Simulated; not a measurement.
# Eu2BeAs2: from a guess to a relaxed structure

The task: take a trial cell of Eu2BeAs2 to zero force and stress.

Method: DFT PBE, scalar-relativistic, plane waves, PAW.

## 1. The starting structure

The structure is trigonal, space group P-3m1 (No. 164). Conventional cell: a = 4.111 Å, b = 4.111 Å, c = 7.297 Å, α = 90.00°, β = 90.00°, γ = 120.00°. Around Eu (site symmetry 3m) lie 4 As at 2.44 to 2.45 Å. Be (site symmetry -3m) has 6 Eu at 3.18 Å and 6 As at 3.62 Å as nearest neighbours. As (site symmetry 3m) has 4 Eu at 2.44 to 2.45 Å as nearest neighbours.

As a file:

```cif
data_structure
_symmetry_space_group_name_H-M 'P 1'
_symmetry_Int_Tables_number 1
_cell_length_a 4.1109
_cell_length_b 4.1109
_cell_length_c 7.2970
_cell_angle_alpha 90.000
_cell_angle_beta 90.000
_cell_angle_gamma 120.000
_cell_volume 106.79
loop_
_atom_site_label
_atom_site_type_symbol
_atom_site_fract_x
_atom_site_fract_y
_atom_site_fract_z
_atom_site_occupancy
Eu1 Eu 0.33333 0.66667 0.29101 1
Eu2 Eu 0.66667 0.33333 0.70899 1
Be1 Be 0.00000 0.00000 0.00000 1
As1 As 0.33333 0.66667 0.62565 1
As2 As 0.66667 0.33333 0.37435 1
```

The cell is invented: species swapped into a database cell of Y2SeO2 (P-3m1, No. 164), with Eu on the Y sites, Be on the Se sites and As on the O sites. Its size is a rough estimate.

## 2. Probe: one point on a coarse mesh

input.yaml reads:

```yaml
crystal:
  lattice:
    - [4.11088722, 0.0, 0.0]
    - [-2.05544361, 3.56013276, 0.0]
    - [0.0, 0.0, 7.29701972]
  atoms:
    - { symbol: Eu, position: [0.33333333, 0.66666667, 0.29100558], spin: 7.0 }
    - { symbol: Eu, position: [0.66666667, 0.33333333, 0.70899442], spin: 7.0 }
    - { symbol: Be, position: [0.0, 0.0, 0.0] }
    - { symbol: As, position: [0.33333333, 0.66666667, 0.62565035] }
    - { symbol: As, position: [0.66666667, 0.33333333, 0.37434965] }
basis:
  ecutwfc: 420
kpoints:
  mp_grid: { grid: [6, 6, 4] }
hamiltonian:
  xc: pbe
scf:
  occupations: { method: gaussian, width: 0.1 }
  lower_state_search: "off"
output:
  forces: true
  stress: true
  eigenvalues: true
  populations: true
magnetization:
  spin_polarized: true
```

Launch:

```bash
$ dft run input.yaml --threads 1 --pin off --max-ram 2560MiB --backend cpu --events-out ev --progress --plain --runs-dir out
```

The session goes on with these runs: a loose first relaxation; relaxation on the finer mesh.

**Question.** What will these runs give? Wanted: conventional cell; volume; energy over the elements; gap on the mesh; total moment.

**Answer**, as computed:

| quantity | value |
| --- | --- |
| symmetry at the end (tolerance 0.05 Å) | space group P-3m1 (No. 164) |
| conventional cell | a = 4.954 Å, b = 4.954 Å, c = 6.075 Å, α = 90.00°, β = 90.00°, γ = 120.00° |
| volume | 25.82 Å³/atom |
| energy over the elements | -0.48 eV/atom |
| gap on the mesh | none (metal) |
| total moment | 13.79 μB/cell |

**Reading.** The space group P-3m1 (No. 164) is kept, and the volume per atom grows by 20.9 % from the first guess. A negative formation energy is needed for stability but isn't enough; other structures and compounds were not set against it here. No finished test with a distortion of lower symmetry is shown, so the end may be a saddle point. The runs treat Eu without spin-orbit coupling. The open f shell has no Hubbard U here, which places its levels poorly. Other magnetic orders were not searched.

Wall-clock times with 5 atoms in the input, where recorded: PBE single point, 30 s; PBE cell relaxation (2 runs), 5.1 to 5.5 min each. They ran on one thread of Arm Neoverse V2. Each time covers all that its run computed. The hosts were shared with other jobs. The program was a development build.
